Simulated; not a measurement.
# GaC: one candidate structure, part 3 of 3

Where does GaC go from the start given, BeAu type (P2_13, No. 198)?

DFT PBE, scalar-relativistic, plane waves, PAW. Earlier steps stand in the parts before.

**4. Relaxing cell and atoms**

Contents of input.yaml:

```yaml
crystal:
  lattice:
    - [0.0, 2.1973798497, 2.1973798497]
    - [2.1973798497, 0.0, 2.1973798497]
    - [2.1973798497, 2.1973798497, 0.0]
  atoms:
    - { symbol: Ga, position: [0.5, 0.5, 0.5] }
    - { symbol: C, position: [0.0, 0.0, 0.0] }
basis:
  ecutwfc: 420
kpoints:
  mp_grid: { grid: [22, 22, 22] }
hamiltonian:
  xc: pbe
scf:
  occupations: { method: gaussian, width: 0.1 }
output:
  forces: true
  stress: true
  eigenvalues: true
  write_density: true
  write_potential: true
  elf: true
  volumetric_format: npy
relax:
  adjacent_minimum: "off"
  f_tol: 0.01
  max_steps: 80
  cell: { stress_tol: 0.05 }
```

Started as:

```console
$ dft run input.yaml --threads 1 --pin off --max-ram 2560MiB --backend cpu --events-out ev --progress --plain --runs-dir out
```

The program printed:

```text
Warning: RAYON_NUM_THREADS=1 ignored (pool sized by the plan → 1); use --threads N
Engine: dft, x86_64-unknown-linux-gnu
Pseudopotentials: kind: paw
Pseudopotential: Ga, paw, valence charge 13, recommended cutoff 420 eV (normal), Ga.paw
Pseudopotential: C, paw, valence charge 4, recommended cutoff 420 eV (normal), C.paw
Functional definition: PBE
  parameter kappa = 0.804
  parameter beta = 0.06672455060314922
  exchange = pbe_x(kappa = kappa, mu = beta*pi^2/3)
  correlation = pbe_c(beta = beta)
Crystal: 2 atoms, lattice volume = 21.220 Å³
Basis set: ecut = 420 eV, 411 PW (Γ), exchange–correlation on 48×48×48 points (8 copies of the dense FFT grid, shifted against one another)
Bands: 13, of which v1, the nominal top of the filled ones, is band 9 counted from 1 (8 counted from 0)
Symmetry: 48 space group operations
Space group: Fm-3m (ITA 225), of the structure as read, at distance tolerance 2.8e-5 Å
k-points: 328 of 10648
Non-local potential: Ga, projectors of the file, l = 0: 2, l = 1: 2, l = 2: 3, l = 3: 1
Non-local potential: C, projectors of the file, l = 0: 2, l = 1: 2, l = 2: 1
PAW form: soft (Blöchl's): semilocal exchange-correlation on the pseudo side does not see the compensation charge
PAW one-centre angular grid: Ga, 590 points (default); XC on 64 Gauss nodes
PAW one-centre angular grid: C, 110 points (default); XC on 64 Gauss nodes
Initial density: superposition of atomic densities (neutral atoms: chi_scale 0, normalization atom), corrected by the library's trained network
Initial wavefunctions: pseudopotential atomic-orbital guess
Functional: x = pbe(κ = 0.804, μ = 0.2195149727645171), c = pbe(β = 0.06672455060314922)
SCF iter   1: F=—  HF=-4031.518719 eV  |F-HF|=—  |Δ(HF+E_count)|=         —  Δρ=3.45e-3  dr2=2.82e-3  ethr=1.77e-3  ⟨swp⟩=4.7  Hψ=21147  notcnv=0
preconditioner: auto → none  [metal: Δε(μ)=0.008 eV  Ē_g=18.510 eV  σ=0.100 eV  W_gap=0.05  n_scr=8 (ndim 8)  ℏωp=33.2 eV  f_vac=0.000  D(μ)=0.83/eV (n_scr^D=8)  sad-step TF]
SCF iter   2: F=—  HF=-4031.517923 eV  |F-HF|=—  |Δ(HF+E_count)|=   7.96e-4  Δρ=1.42e-3  dr2=4.62e-4  ethr=1.66e-5  ⟨swp⟩=1.5  Hψ=7919  notcnv=0
SCF iter   3: F=—  HF=-4031.517851 eV  |F-HF|=—  |Δ(HF+E_count)|=   7.27e-5  Δρ=7.31e-4  dr2=4.98e-5  ethr=2.72e-6  ⟨swp⟩=2.0  Hψ=6906  notcnv=0
SCF iter   4: F=—  HF=-4031.517803 eV  |F-HF|=—  |Δ(HF+E_count)|=   4.76e-5  Δρ=2.14e-4  dr2=3.91e-6  ethr=2.93e-7  ⟨swp⟩=2.3  Hψ=6432  notcnv=0
SCF iter   5: F=—  HF=-4031.517805 eV  |F-HF|=—  |Δ(HF+E_count)|=   2.40e-6  Δρ=8.04e-5  dr2=6.09e-7  ethr=2.30e-8  ⟨swp⟩=2.0  Hψ=6891  notcnv=0
SCF iter   6: F=-4031.517805 eV  HF=-4031.517805 eV  |F-HF|=5.12e-8  |Δ(HF+E_count)|=   4.27e-7  Δρ=1.83e-5  dr2=3.04e-8  ethr=5.88e-10  ⟨swp⟩=9.5  Hψ=29197  notcnv=0
SCF 1 converged in 6 iterations: F = -4031.517805 eV  dr2 = 3.04e-8
relax step   1: F+E_penalty+E_count = -4031.51780484 eV  Δ(F+E_penalty+E_count) = +0.000e0 eV  max|allowed force component| = 1.663e-29 eV/Å  Δτ_max = 0.0000 Å  P = +0.154 GPa  Ω = 21.220 Å³  (6 SCF iters, dr2 threshold 1.00e-7 eV, accepted)
Crystal: 2 atoms, lattice volume = 21.233 Å³
Initial density: handed on by an earlier stage of this run
Initial wavefunctions: those handed on with the density
iter 1 solved again at ethr=1.34e-8 eV; its pass at ethr=3.10e-3 eV (dr2=2.28e-6 eV) is discarded
SCF iter   1: F=—  HF=-4031.517790 eV  |F-HF|=—  |Δ(HF+E_count)|=         —  Δρ=9.72e-5  dr2=2.27e-6  ethr=1.34e-8  ⟨swp⟩=2.1  Hψ=23471  notcnv=0
preconditioner: auto → none  [metal: Δε(μ)=0.003 eV  Ē_g=18.481 eV  σ=0.100 eV  W_gap=0.02  n_scr=8 (ndim 8)  ℏωp=33.2 eV  f_vac=0.000  D(μ)=0.84/eV (n_scr^D=8)]
SCF iter   2: F=—  HF=-4031.517788 eV  |F-HF|=—  |Δ(HF+E_count)|=   1.88e-6  Δρ=2.18e-5  dr2=8.44e-8  ethr=1.33e-8  ⟨swp⟩=2.0  Hψ=5188  notcnv=0
SCF iter   3: F=-4031.517788 eV  HF=-4031.517788 eV  |F-HF|=2.52e-9  |Δ(HF+E_count)|=   2.11e-8  Δρ=6.30e-6  dr2=4.30e-9  ethr=3.47e-10  ⟨swp⟩=6.6  Hψ=20692  notcnv=0
SCF 2 converged in 3 iterations: F = -4031.517788 eV  dr2 = 4.30e-9
relax step   2: F+E_penalty+E_count = -4031.51778767 eV  Δ(F+E_penalty+E_count) = +1.718e-5 eV  max|allowed force component| = 5.259e-29 eV/Å  Δτ_max = 0.0000 Å  P = +0.049 GPa  Ω = 21.233 Å³  energy of the carried Pulay correction = -2.563e-5 eV  (3 SCF iters, dr2 threshold 5.90e-8 eV, accepted)
Initial wavefunctions: pseudopotential atomic-orbital guess (no wavefunctions were taken with the density)
iter 1 solved again at ethr=7.18e-8 eV; its pass at ethr=3.10e-3 eV (dr2=1.22e-5 eV) is discarded
SCF iter   1: F=—  HF=-4031.517798 eV  |F-HF|=—  |Δ(HF+E_count)|=         —  Δρ=6.30e-6  dr2=4.26e-9  ethr=7.18e-8  ⟨swp⟩=2.7  Hψ=31559  notcnv=0
SCF iter   2: F=—  HF=-4031.517796 eV  |F-HF|=—  |Δ(HF+E_count)|=   2.07e-6  Δρ=3.34e-6  dr2=9.91e-10  ethr=2.50e-11  ⟨swp⟩=2.1  Hψ=6844  notcnv=0
SCF iter   3: F=—  HF=-4031.517796 eV  |F-HF|=—  |Δ(HF+E_count)|=   1.14e-9  Δρ=1.21e-6  dr2=2.69e-10  ethr=5.83e-12  ⟨swp⟩=2.0  Hψ=6978  notcnv=0
SCF iter   4: F=-4031.517796 eV  HF=-4031.517796 eV  |F-HF|=0.00e0  |Δ(HF+E_count)|=  4.23e-11  Δρ=1.14e-7  dr2=2.13e-12  ethr=1.00e-12  ⟨swp⟩=3.2  Hψ=18299  notcnv=0
SCF 3 converged in 4 iterations: F = -4031.517796 eV  dr2 = 2.13e-12
relax step   3: F+E_penalty+E_count = -4031.51779591 eV  Δ(F+E_penalty+E_count) = -8.248e-6 eV  max|allowed force component| = 4.089e-29 eV/Å  Δτ_max = 0.0000 Å  P = +0.050 GPa  Ω = 21.233 Å³  stress off target by 5.01e-2 GPa  SCF on the basis re-selected at this cell (its energy is not comparable with the rows above)  (4 SCF iters)
basis re-selected at this cell: Δ(F+E_penalty+E_count) = -8.248e-6 eV, ΔP = +0.001 GPa vs the last step (what re-selecting the basis moved, of the pressure what is left beyond the Pulay correction that the steps carried, after the strain that the cell walked since its last selection, with what the two solves' SCF thresholds leave and, on support functions, any second-order correction that the steps lacked; it is no measure of the basis error at this ecutwfc). This SCF's stress stands 5.01e-2 GPa from its target on what of the cell is left free (relax.cell.stress_tol is 5.00e-2 GPa) and its largest allowed force component is 4.09e-29 eV/Å (relax.f_tol is 1.00e-2 eV/Å): not within both, so this SCF does not close the relaxation
Crystal: 2 atoms, lattice volume = 21.240 Å³
iter 1 solved again at ethr=3.12e-9 eV; its pass at ethr=3.10e-3 eV (dr2=5.31e-7 eV) is discarded
SCF iter   1: F=—  HF=-4031.517786 eV  |F-HF|=—  |Δ(HF+E_count)|=         —  Δρ=4.49e-5  dr2=5.24e-7  ethr=3.12e-9  ⟨swp⟩=2.0  Hψ=23396  notcnv=0
preconditioner: auto → none  [metal: Δε(μ)=0.003 eV  Ē_g=18.478 eV  σ=0.100 eV  W_gap=0.02  n_scr=8 (ndim 8)  ℏωp=33.2 eV  f_vac=0.000  D(μ)=0.84/eV (n_scr^D=8)]
SCF iter   2: F=—  HF=-4031.517785 eV  |F-HF|=—  |Δ(HF+E_count)|=   1.34e-6  Δρ=1.16e-5  dr2=2.56e-8  ethr=3.08e-9  ⟨swp⟩=2.0  Hψ=5199  notcnv=0
SCF iter   3: F=-4031.517785 eV  HF=-4031.517785 eV  |F-HF|=7.32e-10  |Δ(HF+E_count)|=   8.06e-9  Δρ=3.49e-6  dr2=1.29e-9  ethr=3.69e-11  ⟨swp⟩=6.0  Hψ=19227  notcnv=0
SCF 4 converged in 3 iterations: F = -4031.517785 eV  dr2 = 1.29e-9
relax step   4: F+E_penalty+E_count = -4031.51778460 eV  Δ(F+E_penalty+E_count) = +1.131e-5 eV  max|allowed force component| = 1.262e-29 eV/Å  Δτ_max = 0.0000 Å  P = +0.000 GPa  Ω = 21.240 Å³  energy of the carried Pulay correction = -1.231e-5 eV  (3 SCF iters, dr2 threshold 6.27e-9 eV, accepted)
iter 1 solved again at ethr=7.17e-8 eV; its pass at ethr=3.10e-3 eV (dr2=1.22e-5 eV) is discarded
SCF iter   1: F=—  HF=-4031.517803 eV  |F-HF|=—  |Δ(HF+E_count)|=         —  Δρ=3.81e-6  dr2=1.40e-9  ethr=7.17e-8  ⟨swp⟩=2.7  Hψ=31557  notcnv=0
eigensolver tolerance schedule: the retry pair's looser diagonalisation over-reported the residual by 8703.14 of it (diagonalisation noise at 0.25 of the residual, at the tolerance the schedule requests for it); recorded, not acted on — ethr = c·dr2/N_el stays at c = 1.0e-1
SCF iter   2: F=—  HF=-4031.517800 eV  |F-HF|=—  |Δ(HF+E_count)|=   2.16e-6  Δρ=1.85e-6  dr2=3.07e-10  ethr=8.24e-12  ⟨swp⟩=2.1  Hψ=7015  notcnv=0
SCF iter   3: F=—  HF=-4031.517800 eV  |F-HF|=—  |Δ(HF+E_count)|=  3.39e-10  Δρ=4.34e-7  dr2=3.19e-11  ethr=1.80e-12  ⟨swp⟩=2.9  Hψ=7108  notcnv=0
SCF iter   4: F=-4031.517800 eV  HF=-4031.517800 eV  |F-HF|=0.00e0  |Δ(HF+E_count)|=  1.86e-11  Δρ=1.02e-7  dr2=2.55e-12  ethr=1.00e-12  ⟨swp⟩=5.0  Hψ=16350  notcnv=0
SCF 5 converged in 4 iterations: F = -4031.517800 eV  dr2 = 2.55e-12
relax step   5: F+E_penalty+E_count = -4031.51780035 eV  Δ(F+E_penalty+E_count) = -1.575e-5 eV  max|allowed force component| = 8.349e-30 eV/Å  Δτ_max = 0.0000 Å  P = +0.000 GPa  Ω = 21.240 Å³  stress off target by 1.46e-4 GPa  SCF on the basis re-selected at this cell (its energy is not comparable with the rows above)  (4 SCF iters)
basis re-selected at this cell: Δ(F+E_penalty+E_count) = -1.575e-5 eV, ΔP = -0.000 GPa vs the last step (what re-selecting the basis moved, of the pressure what is left beyond the Pulay correction that the steps carried, after the strain that the cell walked since its last selection, with what the two solves' SCF thresholds leave and, on support functions, any second-order correction that the steps lacked; it is no measure of the basis error at this ecutwfc). This SCF's stress stands 1.46e-4 GPa from its target on what of the cell is left free (relax.cell.stress_tol is 5.00e-2 GPa) and its largest allowed force component is 8.35e-30 eV/Å (relax.f_tol is 1.00e-2 eV/Å): within both
SCF converged after 4 iterations
Free energy (F): -4031.517800 eV
Harris-Foulkes:  -4031.517800 eV  (|F-HF|=0.00e0)
Internal energy: -4031.513621 eV  (E = F + TS)
E sigma→0 (E₀):  -4031.515711 eV
Entropy (-TS):   -0.004179 eV (-2.090 meV/atom)
Fermi energy:    11.827476 eV
--- Per-component energies (eV) ---
  E_band       = 19.105776
  E_kinetic    = 201.188991
  E_local      = -1714.417411  (includes V_loc(G=0)·N_el)
  E_nonlocal   = 454.978810
  E_hartree    = 808.269728
  E_xc         = -115.923362
  E_vxc        = -116.232288  (∫ρ·V_xc dr)
  E_paw        = -2090.843462  (= ΣΔE_a)
  E_vpaw       = -422.951787  (= ΣTr[D̂ρ^β])
  E_aug_tail   = -0.000064  (compensation charges beyond the density's cutoff)
  E_ewald      = -1574.766850
  E_smearing   = -0.004179  (= −TS)
  E_closure    = 0.000000  (closes the sum)
  Σ components = -4031.517800   (vs F -4031.517800, Δ=0.00e0)
--- Forces (eV/Å), atoms counted from 1 ---
  atom   1  Ga     0.00000000    -0.00000000    -0.00000000
  atom   2  C     -0.00000000     0.00000000     0.00000000
  max |Σ_I F_I| component: 1.59e-29 eV/Å
--- Stress (GPa, compression-positive) ---
        0.000146       0.000000       0.000000
        0.000000       0.000146       0.000000
        0.000000       0.000000       0.000146
  P = ⅓ Tr σ = 0.0001 GPa (0.001 kbar)
--- Band table (eV; the first three rows and the last of 328) ---
  k-point 0: bands = ["-3.0455", "-2.5003", "-2.5003", "-2.5003", "-2.4556", "-2.4556", "12.5191", "12.5191", "12.5191", "16.8855", "24.8226", "24.8226", "24.8226"]
  k-point 1: bands = ["-3.0031", "-2.5012", "-2.4984", "-2.4984", "-2.4576", "-2.4576", "12.2873", "12.5202", "12.5202", "17.0429", "24.1291", "24.7296", "24.7296"]
  k-point 2: bands = ["-2.8778", "-2.5018", "-2.4948", "-2.4948", "-2.4612", "-2.4612", "11.6777", "12.5241", "12.5241", "17.4232", "23.1511", "24.2979", "24.2979"]
  k-point 327: bands = ["-2.9613", "-2.5089", "-2.4912", "-2.4608", "-2.2882", "3.3735", "6.7942", "7.3067", "7.3557", "16.9109", "21.3585", "22.0264", "22.8885"]
--- Relaxed structure (3 steps of the walk, 3 accepted, 2 SCFs on fresh bases) ---
  F+E_penalty+E_count = -4031.51780035 eV   max|allowed force component| = 8.349e-30 eV/Å   (the final SCF, on the basis selected at the relaxed cell)
  cell:  # Å, volume = 21.2397 Å³
    - [1.1974124277304636e-33, 2.1980580250482125, 2.1980580250482125]
    - [2.1980580250482125, 1.044551266743596e-33, 2.1980580250482125]
    - [2.1980580250482125, 2.1980580250482125, 7.388289447698606e-34]
  atoms:
    - { symbol: Ga, position: [0.5, 0.5, 0.5] }
    - { symbol: C, position: [1.8545027997900838e-37, -1.7118487383559151e-37, -2.425119046224257e-37] }
```

It took 26 s on 1 thread of Intel Xeon Platinum 8488C (Sapphire Rapids), shared host; peak memory 0.44 GiB.

Relaxation path:

```
step  energy from step 1 (eV/cell)  largest force component (eV/Å)  pressure (GPa)  volume (Å³)
   1                        0.0000                          0.0000            0.15        21.22
   2                        0.0000                          0.0000            0.05        21.23
   3                        0.0000                          0.0000            0.05        21.23
   4                        0.0000                          0.0000            0.00        21.24
   5                        0.0000                          0.0000            0.00        21.24
```

Step 1 is the start. Steps 3, 5 each repeat the geometry before them on a plane-wave basis chosen anew, so the energy can jump there without any move.

Lengths and angles in the start's conventional setting:

|  | before | after | change |
| --- | --- | --- | --- |
| a (Å) | 4.395 | 4.396 | 0.0 % |
| b (Å) | 4.395 | 4.396 | 0.0 % |
| c (Å) | 4.395 | 4.396 | 0.0 % |
| volume (Å³/atom) | 10.61 | 10.62 | +0.1 % |
| shortest distance (Å) | 2.197 | 2.198 | 0.0 % |
| space group (0.01 Å) | Fm-3m | Fm-3m | same |

The run keeps the 48 symmetry operations of the start, so it could not have lowered the symmetry.

Axes a, b and c in the maps are those of this run's conventional cell (a, b, c = 4.396, 4.396, 4.396 Å).

Density in a lattice plane of the grid's cell (edges 4.40 and 4.40 Å, at 0.000 of the third edge), which holds Ga and C.

Values in e/Å³, 12 rows by 12 columns:
```
 1.57  1.27  0.66  0.39  0.68  4.24 13.76  4.23  0.69  0.39  0.66  1.27
 0.86  0.66  0.37  0.24  0.32  0.68  1.11  0.69  0.32  0.24  0.37  0.66
 0.49  0.39  0.24  0.19  0.24  0.39  0.49  0.39  0.24  0.19  0.24  0.39
 1.11  0.68  0.32  0.24  0.37  0.66  0.86  0.66  0.37  0.24  0.32  0.69
13.76  4.24  0.68  0.39  0.66  1.27  1.57  1.27  0.66  0.39  0.69  4.23
52.62 13.76  1.11  0.49  0.86  1.57  1.59  1.57  0.86  0.49  1.11 13.76
13.76  4.23  0.69  0.39  0.66  1.27  1.57  1.27  0.66  0.39  0.68  4.24
 1.11  0.69  0.32  0.24  0.37  0.66  0.86  0.66  0.37  0.24  0.32  0.68
 0.49  0.39  0.24  0.19  0.24  0.39  0.49  0.39  0.24  0.19  0.24  0.39
 0.86  0.66  0.37  0.24  0.32  0.69  1.11  0.68  0.32  0.24  0.37  0.66
 1.57  1.27  0.66  0.39  0.69  4.23 13.76  4.24  0.68  0.39  0.66  1.27
 1.59  1.57  0.86  0.49  1.11 13.76 52.62 13.76  1.11  0.49  0.86  1.57
```
Columns run along the first of these edges and rows up along the second, over one cell in 12 and 12 even steps from the bottom left corner. Atoms in the plane (fractional): Ga at (0.00, 0.50), Ga at (0.50, 0.00), C at (0.00, 0.00), C at (0.50, 0.50).

ELF in the same plane.

Ten even steps from '0' (0.02) to '9' (0.80):
```
237998532100000123589973
789997432210001223479998
999975322222122222357999
988753222233333222235788
555432223455555432223455
333222235788988753222233
122222357999999975322222
001223479998789997432210
000123589973237998532100
400123589951015998532100
000123589973237998532100
001223479998789997432210
122222357999999975322222
333222235788988753222233
555432223455555432223455
988753222233333222235788
999975322222122222357999
789997432210001223479998
237998532100000123589973
015998532100400123589951
```
Columns run along the first of these edges and rows up along the second, over one cell in 24 and 20 even steps from the bottom left corner. Atoms in the plane (fractional): Ga at (0.00, 0.50), Ga at (0.50, 0.00), C at (0.00, 0.00), C at (0.50, 0.50).

Both are smooth fields of the valence electrons: close to the nuclei they are not physical.

The highest ELF values outside the cores: 0.80 in the shell around C, 0.8 Å from C.

**5. Variant: ecutwfc 22.0 Ry, mp_grid.grid [15, 15, 15], preconditioner resta**

Contents of input.yaml:

```yaml
crystal:
  lattice:
    - [0.0, 2.198058025, 2.198058025]
    - [2.198058025, 0.0, 2.198058025]
    - [2.198058025, 2.198058025, 0.0]
  atoms:
    - { symbol: Ga, position: [0.5, 0.5, 0.5] }
    - { symbol: C, position: [0.0, 0.0, 0.0] }
basis:
  ecutwfc: "22.0 Ry"
kpoints:
  mp_grid: { grid: [15, 15, 15] }
hamiltonian:
  xc: pbe
scf:
  occupations: { method: gaussian, width: 0.1 }
  mixing: { preconditioner: resta }
output:
  forces: true
  eigenvalues: true
  stress: true
```

Started as:

```console
$ dft run input.yaml --threads 1 --pin off --max-ram 2560MiB --backend cpu --events-out ev --progress --plain --runs-dir out
```

The program printed, cut to the lines that bear on the results:

```text
Warning: basis.ecutwfc = 299.325248705868 eV is below the records' recommended 420 eV, and the density's cutoff is lower with it unless basis.ecutrho_ratio is high enough to keep the records' density cutoff: compare with a run at a higher cutoff
Warning: RAYON_NUM_THREADS=1 ignored (pool sized by the plan → 1); use --threads N
[...]
[... 4 set-up lines as earlier in the session ...]
[...]
Entropy (-TS):   -0.003939 eV (-1.969 meV/atom)
Fermi energy:    11.839387 eV
[...]
--- Forces (eV/Å), atoms counted from 1 ---
  atom   1  Ga     0.00000000    -0.00000000     0.00000000
  atom   2  C     -0.00000000     0.00000000    -0.00000000
[...]
--- Stress (GPa, compression-positive) ---
        0.282601      -0.000000      -0.000000
        0.000000       0.282601       0.000000
       -0.000000      -0.000000       0.282601
  P = ⅓ Tr σ = 0.2826 GPa (2.826 kbar)
--- Band table (eV; the first three rows and the last of 120) ---
  k-point 0: bands = ["-3.0670", "-2.6650", "-2.6650", "-2.6650", "-2.6140", "-2.6140", "12.5279", "12.5279", "12.5279", "16.8356", "24.8540", "24.8540", "24.8540"]
[...]
```

Wall time 1.5 s (1 thread of Intel Xeon Platinum 8488C (Sapphire Rapids), shared host); peak memory 0.32 GiB.

```tsv
run	ending	energy change	pressure (GPa)	gap (eV)	force (eV/Å)	cycles	time
step 4	converged	0	0.0	0.00	0.00	-	26 s
variant	converged	+134.5 meV/atom	0.3	0.00	0.00	6	1.5 s
```

More than one kind of setting changed, and this run alone doesn't tell their shares apart. The log warns that the cutoff is under what these potentials recommend, so the shift holds truncation error. The variant is not converged in its settings.

**6. Results**

The summary covers parts 1 to 3. Changes of volume or cell count from the first structure of part 1.

Formation energies count from the elements, computed with the same settings in runs not shown here.

| quantity | value |
| --- | --- |
| cell (conventional) | a = 4.396 Å, b = 4.396 Å, c = 4.396 Å, α = 90.00°, β = 90.00°, γ = 90.00° |
| space group | Fm-3m (No. 225) |
| volume | 10.62 Å³/atom |
| gap on the mesh | none (metal) |
| formation energy from the elements | +1.224 eV/atom |

In words: The structure ended in another space group than at the start: P2_13 to Fm-3m. The formation energy of +1.22 eV/atom is positive, so the elements lie lower than this structure; another structure of the compound can lie lower.
